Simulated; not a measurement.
# Rb3Pd3Br: one candidate of a structure search, part 3 of 3

Where does this trial cell of Rb3Pd3Br go when cell and atoms are let free?

DFT PBE, scalar-relativistic, plane waves, PAW. The steps go on from the part before.

### 6 Final relaxation

The end of the coarse run is made exact in the group found at a tolerance of 0.06 Å and reduced to its primitive cell.

Input file input.yaml:

```yaml
crystal:
  lattice:
    - [6.5154348541, 0.0, 0.0]
    - [-3.2577174271, 5.6425321004, 0.0]
    - [0.0, 0.0, 6.1623973854]
  atoms:
    - { symbol: Rb, position: [0.5, 0.0, 0.0] }
    - { symbol: Rb, position: [0.0, 0.5, 0.0] }
    - { symbol: Rb, position: [0.5, 0.5, 0.0] }
    - { symbol: Pd, position: [0.5, 0.0, 0.5] }
    - { symbol: Pd, position: [0.0, 0.5, 0.5] }
    - { symbol: Pd, position: [0.5, 0.5, 0.5] }
    - { symbol: Br, position: [0.0, 0.0, 0.0] }
basis:
  ecutwfc: 420
kpoints:
  mp_grid: { grid: [6, 6, 6] }
hamiltonian:
  xc: pbe
scf:
  occupations: { method: gaussian, width: 0.1 }
output:
  forces: true
  stress: true
  eigenvalues: true
relax:
  adjacent_minimum: "off"
  f_tol: 0.01
  max_steps: 80
  cell: { stress_tol: 0.05 }
```

Started as:

```sh
$ dft run input.yaml --threads 1 --pin off --max-ram 2560MiB --backend cpu --events-out ev --progress --plain --runs-dir out
```

Log:

```text
Warning: RAYON_NUM_THREADS=1 ignored (pool sized by the plan → 1); use --threads N
Engine: dft, x86_64-unknown-linux-gnu
Pseudopotentials: kind: paw
Pseudopotential: Rb, paw, valence charge 9, recommended cutoff 420 eV (normal), Rb.paw
Pseudopotential: Pd, paw, valence charge 18, recommended cutoff 420 eV (normal), Pd.paw
Pseudopotential: Br, paw, valence charge 7, recommended cutoff 420 eV (normal), Br.paw
Functional definition: PBE
  parameter kappa = 0.804
  parameter beta = 0.06672455060314922
  exchange = pbe_x(kappa = kappa, mu = beta*pi^2/3)
  correlation = pbe_c(beta = beta)
Crystal: 7 atoms, lattice volume = 226.552 Å³
Basis set: ecut = 420 eV, 4389 PW (Γ), exchange–correlation on 90×90×90 points (8 copies of the dense FFT grid, shifted against one another)
Bands: 53, of which v1, the nominal top of the filled ones, is band 44 counted from 1 (43 counted from 0)
Symmetry: 24 space group operations
Space group: P6/mmm (ITA 191), of the structure as read, at distance tolerance 6.1e-5 Å
k-points: 28 of 216
Non-local potential: Rb, projectors of the file, l = 0: 3, l = 1: 2, l = 2: 2
Non-local potential: Pd, projectors of the file, l = 0: 2, l = 1: 2, l = 2: 2, l = 3: 1
Non-local potential: Br, projectors of the file, l = 0: 2, l = 1: 2, l = 2: 2
PAW form: soft (Blöchl's): semilocal exchange-correlation on the pseudo side does not see the compensation charge
PAW one-centre angular grid: Rb, 110 points (default); XC on 64 Gauss nodes
PAW one-centre angular grid: Pd, 590 points (default); XC on 64 Gauss nodes
PAW one-centre angular grid: Br, 110 points (default); XC on 64 Gauss nodes
Initial density: superposition of atomic densities (neutral atoms: chi_scale 0, normalization atom), corrected by the library's trained network
Initial wavefunctions: pseudopotential atomic-orbital guess
Functional: x = pbe(κ = 0.804, μ = 0.2195149727645171), c = pbe(β = 0.06672455060314922)
SCF iter   1: F=—  HF=-33501.770818 eV  |F-HF|=—  |Δ(HF+E_count)|=         —  Δρ=3.52e-3  dr2=2.78e-2  ethr=1.77e-3  ⟨swp⟩=8.3  Hψ=6317  notcnv=0  defer=10
preconditioner: auto → LDOS  [metal: Δε(μ)=0.059 eV  Ē_g=8.254 eV  σ=0.100 eV  W_gap=0.31  n_scr=58 (ndim 8)  ℏωp=18.8 eV  f_vac=0.065  D(μ)=3.92/eV (n_scr^D=20)  β→1.0]
SCF iter   2: F=—  HF=-33501.776830 eV  |F-HF|=—  |Δ(HF+E_count)|=   6.01e-3  Δρ=3.82e-3  dr2=4.18e-2  ethr=3.15e-5  ⟨swp⟩=2.0  Hψ=2862  notcnv=0  defer=15
SCF iter   3: F=—  HF=-33501.770745 eV  |F-HF|=—  |Δ(HF+E_count)|=   6.08e-3  Δρ=1.36e-3  dr2=3.87e-3  ethr=3.15e-5  ⟨swp⟩=2.0  Hψ=1861  notcnv=0  defer=15
SCF iter   4: F=—  HF=-33501.770123 eV  |F-HF|=—  |Δ(HF+E_count)|=   6.22e-4  Δρ=1.12e-4  dr2=4.34e-5  ethr=4.40e-6  ⟨swp⟩=2.0  Hψ=1855  notcnv=0  defer=15
SCF iter   5: F=—  HF=-33501.769958 eV  |F-HF|=—  |Δ(HF+E_count)|=   1.65e-4  Δρ=4.97e-5  dr2=8.35e-6  ethr=4.93e-8  ⟨swp⟩=2.9  Hψ=2646  notcnv=0  defer=14
SCF iter   6: F=—  HF=-33501.769957 eV  |F-HF|=—  |Δ(HF+E_count)|=   1.12e-6  Δρ=1.98e-5  dr2=9.84e-7  ethr=9.49e-9  ⟨swp⟩=2.0  Hψ=1964  notcnv=0  defer=14
SCF iter   7: F=-33501.769957 eV  HF=-33501.769957 eV  |F-HF|=6.99e-9  |Δ(HF+E_count)|=   1.46e-7  Δρ=4.10e-6  dr2=4.19e-8  ethr=1.14e-10  ⟨swp⟩=10.5  Hψ=7352  notcnv=0
SCF 1 converged in 7 iterations: F = -33501.769957 eV  dr2 = 4.19e-8
relax step   1: F+E_penalty+E_count = -33501.76995745 eV  Δ(F+E_penalty+E_count) = +0.000e0 eV  max|allowed force component| = 1.031e-28 eV/Å  Δτ_max = 0.0000 Å  P = +0.124 GPa  Ω = 226.552 Å³  (7 SCF iters, dr2 threshold 1.00e-7 eV, accepted)
Crystal: 7 atoms, lattice volume = 227.484 Å³
Basis set: ecut = 420 eV, 4425 PW (Γ), exchange–correlation on 90×90×90 points (8 copies of the dense FFT grid, shifted against one another)
Initial density: handed on by an earlier stage of this run
Initial wavefunctions: those handed on with the density
iter 1 solved again at ethr=9.87e-7 eV; its pass at ethr=3.10e-3 eV (dr2=8.68e-4 eV) is discarded
SCF iter   1: F=—  HF=-33501.770984 eV  |F-HF|=—  |Δ(HF+E_count)|=         —  Δρ=5.22e-4  dr2=1.23e-3  ethr=9.87e-7  ⟨swp⟩=2.9  Hψ=6199  notcnv=0
preconditioner: auto → LDOS  [metal: Δε(μ)=0.066 eV  Ē_g=8.244 eV  σ=0.100 eV  W_gap=0.35  n_scr=58 (ndim 8)  ℏωp=18.7 eV  f_vac=0.067  D(μ)=3.90/eV (n_scr^D=20)  β→1.0]
SCF iter   2: F=—  HF=-33501.770939 eV  |F-HF|=—  |Δ(HF+E_count)|=   4.41e-5  Δρ=6.97e-4  dr2=1.27e-3  ethr=9.87e-7  ⟨swp⟩=2.3  Hψ=2554  notcnv=0
SCF iter   3: F=—  HF=-33501.770768 eV  |F-HF|=—  |Δ(HF+E_count)|=   1.71e-4  Δρ=7.87e-5  dr2=9.48e-6  ethr=9.87e-7  ⟨swp⟩=2.0  Hψ=1925  notcnv=0
SCF iter   4: F=—  HF=-33501.770592 eV  |F-HF|=—  |Δ(HF+E_count)|=   1.76e-4  Δρ=1.15e-5  dr2=3.22e-7  ethr=1.08e-8  ⟨swp⟩=2.2  Hψ=2400  notcnv=0
SCF iter   5: F=-33501.770592 eV  HF=-33501.770592 eV  |F-HF|=1.70e-9  |Δ(HF+E_count)|=   2.06e-7  Δρ=4.21e-6  dr2=4.66e-8  ethr=1.57e-10  ⟨swp⟩=6.9  Hψ=6044  notcnv=0
SCF 2 converged in 5 iterations: F = -33501.770592 eV  dr2 = 4.66e-8
relax step   2: F+E_penalty+E_count = -33501.77059245 eV  Δ(F+E_penalty+E_count) = -6.350e-4 eV  max|allowed force component| = 1.169e-28 eV/Å  Δτ_max = 0.0000 Å  P = +0.048 GPa  Ω = 227.484 Å³  energy of the carried Pulay correction = -7.608e-5 eV  (5 SCF iters, dr2 threshold 1.38e-7 eV, accepted)
Crystal: 7 atoms, lattice volume = 228.071 Å³
iter 1 solved again at ethr=4.14e-7 eV; its pass at ethr=3.10e-3 eV (dr2=3.64e-4 eV) is discarded
SCF iter   1: F=—  HF=-33501.770912 eV  |F-HF|=—  |Δ(HF+E_count)|=         —  Δρ=3.40e-4  dr2=5.14e-4  ethr=4.14e-7  ⟨swp⟩=2.8  Hψ=6251  notcnv=0
preconditioner: auto → LDOS  [metal: Δε(μ)=0.066 eV  Ē_g=8.236 eV  σ=0.100 eV  W_gap=0.35  n_scr=58 (ndim 8)  ℏωp=18.7 eV  f_vac=0.067  D(μ)=3.88/eV (n_scr^D=20)  β→1.0]
SCF iter   2: F=—  HF=-33501.770905 eV  |F-HF|=—  |Δ(HF+E_count)|=   6.84e-6  Δρ=4.50e-4  dr2=5.30e-4  ethr=4.14e-7  ⟨swp⟩=2.3  Hψ=2462  notcnv=0
SCF iter   3: F=—  HF=-33501.770841 eV  |F-HF|=—  |Δ(HF+E_count)|=   6.35e-5  Δρ=5.57e-5  dr2=5.04e-6  ethr=4.14e-7  ⟨swp⟩=2.0  Hψ=1922  notcnv=0
SCF iter   4: F=—  HF=-33501.770662 eV  |F-HF|=—  |Δ(HF+E_count)|=   1.79e-4  Δρ=7.23e-6  dr2=1.15e-7  ethr=5.73e-9  ⟨swp⟩=2.0  Hψ=2248  notcnv=0
SCF iter   5: F=—  HF=-33501.770662 eV  |F-HF|=—  |Δ(HF+E_count)|=   1.07e-7  Δρ=2.68e-6  dr2=2.12e-8  ethr=2.06e-11  ⟨swp⟩=6.8  Hψ=6432  notcnv=0
SCF iter   6: F=-33501.770662 eV  HF=-33501.770662 eV  |F-HF|=2.69e-10  |Δ(HF+E_count)|=   5.40e-9  Δρ=6.22e-7  dr2=9.42e-10  ethr=2.06e-11  ⟨swp⟩=5.0  Hψ=4542  notcnv=0
SCF 3 converged in 6 iterations: F = -33501.770662 eV  dr2 = 9.42e-10
relax step   3: F+E_penalty+E_count = -33501.77066197 eV  Δ(F+E_penalty+E_count) = -6.953e-5 eV  max|allowed force component| = 2.780e-29 eV/Å  Δτ_max = 0.0000 Å  P = +0.002 GPa  Ω = 228.071 Å³  energy of the carried Pulay correction = -1.241e-4 eV  (6 SCF iters, dr2 threshold 1.81e-8 eV, accepted)
Initial wavefunctions: pseudopotential atomic-orbital guess (no wavefunctions were taken with the density)
iter 1 solved again at ethr=1.95e-6 eV; its pass at ethr=3.10e-3 eV (dr2=1.72e-3 eV) is discarded
SCF iter   1: F=—  HF=-33501.770752 eV  |F-HF|=—  |Δ(HF+E_count)|=         —  Δρ=4.82e-5  dr2=1.32e-7  ethr=1.95e-6  ⟨swp⟩=3.1  Hψ=10331  notcnv=0
eigensolver tolerance schedule: the retry pair's looser diagonalisation over-reported the residual by 12993.82 of it (diagonalisation noise at an unbounded share of the residual, at the tolerance the schedule requests for it); recorded, not acted on — ethr = c·dr2/N_el stays at c = 1.0e-1
preconditioner: auto → LDOS  [metal: Δε(μ)=0.067 eV  Ē_g=8.233 eV  σ=0.100 eV  W_gap=0.35  n_scr=58 (ndim 8)  ℏωp=18.7 eV  f_vac=0.067  D(μ)=3.86/eV (n_scr^D=20)  β→1.0]
SCF iter   2: F=—  HF=-33501.770780 eV  |F-HF|=—  |Δ(HF+E_count)|=   2.73e-5  Δρ=2.76e-6  dr2=9.72e-9  ethr=1.50e-10  ⟨swp⟩=4.1  Hψ=4210  notcnv=0
SCF iter   3: F=—  HF=-33501.770780 eV  |F-HF|=—  |Δ(HF+E_count)|=   3.07e-9  Δρ=2.08e-6  dr2=9.89e-9  ethr=1.10e-11  ⟨swp⟩=2.0  Hψ=2725  notcnv=0
SCF iter   4: F=—  HF=-33501.770780 eV  |F-HF|=—  |Δ(HF+E_count)|=  1.46e-10  Δρ=2.49e-7  dr2=1.44e-10  ethr=1.10e-11  ⟨swp⟩=2.0  Hψ=1930  notcnv=0
SCF iter   5: F=-33501.770780 eV  HF=-33501.770780 eV  |F-HF|=1.46e-11  |Δ(HF+E_count)|=  8.00e-11  Δρ=9.09e-8  dr2=2.41e-11  ethr=1.00e-12  ⟨swp⟩=7.8  Hψ=6047  notcnv=0
SCF 4 converged in 5 iterations: F = -33501.770780 eV  dr2 = 2.41e-11
relax step   4: F+E_penalty+E_count = -33501.77077974 eV  Δ(F+E_penalty+E_count) = -1.178e-4 eV  max|allowed force component| = 2.596e-29 eV/Å  Δτ_max = 0.0000 Å  P = +0.001 GPa  Ω = 228.071 Å³  stress off target by 1.68e-3 GPa  SCF on the basis re-selected at this cell (its energy is not comparable with the rows above)  (5 SCF iters)
basis re-selected at this cell: Δ(F+E_penalty+E_count) = -1.178e-4 eV, ΔP = -0.001 GPa vs the last step (what re-selecting the basis moved, of the pressure what is left beyond the Pulay correction that the steps carried, after the strain that the cell walked since its last selection, with what the two solves' SCF thresholds leave and, on support functions, any second-order correction that the steps lacked; it is no measure of the basis error at this ecutwfc). This SCF's stress stands 1.68e-3 GPa from its target on what of the cell is left free (relax.cell.stress_tol is 5.00e-2 GPa) and its largest allowed force component is 2.60e-29 eV/Å (relax.f_tol is 1.00e-2 eV/Å): within both
SCF converged after 5 iterations
Free energy (F): -33501.770780 eV
Harris-Foulkes:  -33501.770780 eV  (|F-HF|=1.46e-11)
Internal energy: -33501.751492 eV  (E = F + TS)
E sigma→0 (E₀):  -33501.761136 eV
Entropy (-TS):   -0.019287 eV (-2.755 meV/atom)
Fermi energy:    6.456541 eV
--- Per-component energies (eV) ---
  E_band       = -1260.285694
  E_kinetic    = 2264.219747
  E_local      = -11812.013086  (includes V_loc(G=0)·N_el)
  E_nonlocal   = 1249.518207
  E_hartree    = 4651.995517
  E_xc         = -1159.083002
  E_vxc        = -1144.145281  (∫ρ·V_xc dr)
  E_paw        = -21358.276685  (= ΣΔE_a)
  E_vpaw       = -1121.856444  (= ΣTr[D̂ρ^β])
  E_aug_tail   = 0.000643  (compensation charges beyond the density's cutoff)
  E_ewald      = -7338.112833
  E_smearing   = -0.019287  (= −TS)
  E_closure    = -0.000000  (closes the sum)
  Σ components = -33501.770780   (vs F -33501.770780, Δ=0.00e0)
--- Forces (eV/Å), atoms counted from 1 ---
  atom   1  Rb     0.00000000     0.00000000     0.00000000
  atom   2  Rb    -0.00000000     0.00000000     0.00000000
  atom   3  Rb     0.00000000     0.00000000     0.00000000
  atom   4  Pd     0.00000000    -0.00000000     0.00000000
  atom   5  Pd     0.00000000     0.00000000     0.00000000
  atom   6  Pd    -0.00000000    -0.00000000     0.00000000
  atom   7  Br     0.00000000    -0.00000000     0.00000000
  max |Σ_I F_I| component: 5.39e-29 eV/Å
--- Stress (GPa, compression-positive) ---
        0.001681      -0.000000       0.000000
       -0.000000       0.001681       0.000000
        0.000000       0.000000      -0.000918
  P = ⅓ Tr σ = 0.0008 GPa (0.008 kbar)
--- Band table (eV; the first three rows and the last of 28) ---
  k-point 0: bands = ["-76.0200", "-76.0177", "-76.0177", "-41.8795", "-41.8462", "-41.8462", "-41.7777", "-41.7777", "-41.7653", "-41.7597", "-41.7560", "-41.7560", "-21.7923", "-21.4443", "-21.4443", "-8.4081", "-7.3390", "-6.3513", "-6.3513", "-5.8099", "-5.3869", "-5.3869", "-4.9818", "-4.9516", "-4.9516", "3.5830", "3.5830", "3.8079", "3.8973", "4.6891", "4.9738", "4.9738", "4.9847", "5.2500", "5.2500", "5.3021", "5.4632", "5.4632", "5.9451", "6.0229", "6.0229", "6.1332", "6.1332", "6.6541", "8.2286", "8.7555", "9.2256", "9.2256", "9.8706", "9.9746", "10.3139", "10.3139", "10.3945"]
  k-point 1: bands = ["-76.0200", "-76.0177", "-76.0177", "-41.8795", "-41.8462", "-41.8462", "-41.7777", "-41.7777", "-41.7653", "-41.7597", "-41.7560", "-41.7560", "-21.7920", "-21.4439", "-21.4439", "-8.4079", "-7.3394", "-6.3517", "-6.3517", "-5.8248", "-5.3992", "-5.3992", "-4.9821", "-4.9519", "-4.9519", "3.5825", "3.5825", "3.6997", "4.0581", "4.7462", "4.9773", "4.9773", "5.1203", "5.2928", "5.2928", "5.3450", "5.5813", "5.5813", "5.9552", "6.0317", "6.0317", "6.1352", "6.1352", "6.6541", "8.0603", "8.2547", "9.2540", "9.2540", "9.6477", "9.6734", "9.6734", "10.3300", "10.3300"]
  k-point 2: bands = ["-76.0200", "-76.0177", "-76.0177", "-41.8795", "-41.8462", "-41.8462", "-41.7777", "-41.7777", "-41.7653", "-41.7597", "-41.7560", "-41.7560", "-21.7913", "-21.4433", "-21.4433", "-8.4074", "-7.3402", "-6.3524", "-6.3524", "-5.8541", "-5.4235", "-5.4235", "-4.9828", "-4.9525", "-4.9525", "3.5816", "3.5816", "3.6024", "4.2273", "4.8753", "4.9833", "4.9833", "5.3849", "5.3849", "5.4178", "5.5861", "5.8321", "5.8321", "5.9756", "6.0497", "6.0497", "6.1440", "6.1440", "6.6541", "7.5109", "7.6591", "9.0500", "9.0500", "9.2248", "9.3261", "9.3261", "10.4352", "10.4352"]
  k-point 27: bands = ["-76.0188", "-76.0188", "-76.0177", "-41.8624", "-41.8624", "-41.8446", "-41.7793", "-41.7720", "-41.7720", "-41.7578", "-41.7578", "-41.7560", "-21.6213", "-21.6213", "-21.4445", "-8.5946", "-6.4871", "-6.4871", "-5.6689", "-5.6570", "-5.6570", "-5.4468", "-5.4468", "-5.4393", "-5.3249", "2.9927", "2.9927", "3.5939", "5.0766", "5.0766", "5.2050", "5.3084", "5.3084", "5.4754", "5.5812", "5.5812", "5.7725", "5.7725", "5.8807", "5.8834", "5.8834", "5.9259", "6.1338", "6.4678", "6.4678", "8.1999", "9.1031", "9.1031", "10.2549", "10.2549", "10.7271", "11.0304", "11.0304"]
--- Relaxed structure (3 steps of the walk, 3 accepted, 1 SCFs on fresh bases) ---
  F+E_penalty+E_count = -33501.77077974 eV   max|allowed force component| = 2.596e-29 eV/Å   (the final SCF, on the basis selected at the relaxed cell)
  cell:  # Å, volume = 228.0713 Å³
    - [6.523327246706176, 2.890260991460411e-11, 0.0]
    - [-3.261663623378118, 5.649367112832295, 0.0]
    - [0.0, 0.0, 6.188731454128099]
  atoms:
    - { symbol: Rb, position: [0.5, -4.0389678347315804e-28, 0.0] }
    - { symbol: Rb, position: [0.0, 0.5, 0.0] }
    - { symbol: Rb, position: [0.5, 0.49999999999999994, 0.0] }
    - { symbol: Pd, position: [0.5, -4.0389678347315804e-28, 0.5] }
    - { symbol: Pd, position: [0.0, 0.5, 0.5] }
    - { symbol: Pd, position: [0.5, 0.49999999999999994, 0.5] }
    - { symbol: Br, position: [-5.507699269908771e-37, -7.93628399050655e-37, 0.0] }
```

Run time: 25 s. Hardware: 1 thread of AMD EPYC 9R45 (Zen 5), shared host; peak memory 0.65 GiB.

The steps of the relaxation:

```csv
step,energy from step 1 (eV/cell),largest force component (eV/Å),pressure (GPa),volume (Å³)
1,0.0000,0.0000,0.12,226.55
2,-0.0006,0.0000,0.05,227.48
3,-0.0007,0.0000,0.00,228.07
4,-0.0008,0.0000,0.00,228.07
```

Step 1 is the start. Step 4 repeats the geometry before it on a plane-wave basis chosen anew for that cell, so its energy need not be comparable with the rows above.

|  | before | after | change |
| --- | --- | --- | --- |
| a (Å) | 6.515 | 6.523 | +0.1 % |
| b (Å) | 6.515 | 6.523 | +0.1 % |
| c (Å) | 6.162 | 6.189 | +0.4 % |
| volume (Å³/atom) | 32.36 | 32.58 | +0.7 % |
| shortest distance (Å) | 3.081 | 3.094 | +0.4 % |
| space group (0.01 Å) | P6/mmm | P6/mmm | same |

The run keeps the 24 symmetry operations of the start, so it could not have lowered the symmetry.

### 7 Outcome

This closing draws on all 3 parts. Changes of volume or cell count from the first structure of part 1.

| quantity | value |
| --- | --- |
| symmetry at the end (tolerance 0.05 Å) | space group P6/mmm (No. 191) |
| conventional cell | a = 6.523 Å, b = 6.523 Å, c = 6.189 Å, α = 90.00°, β = 90.00°, γ = 120.00° |
| volume | 32.58 Å³/atom |
| energy over the elements | +0.29 eV/atom |
| gap on the mesh | none (metal) |

In words: The space group P6/mmm (No. 191) is kept, and the volume per atom grows by 6.8 % from the first guess. With a positive formation energy it can't be a ground state. No finished test with a distortion of lower symmetry is shown, so the end may be a saddle point. Other magnetic orders were not searched.
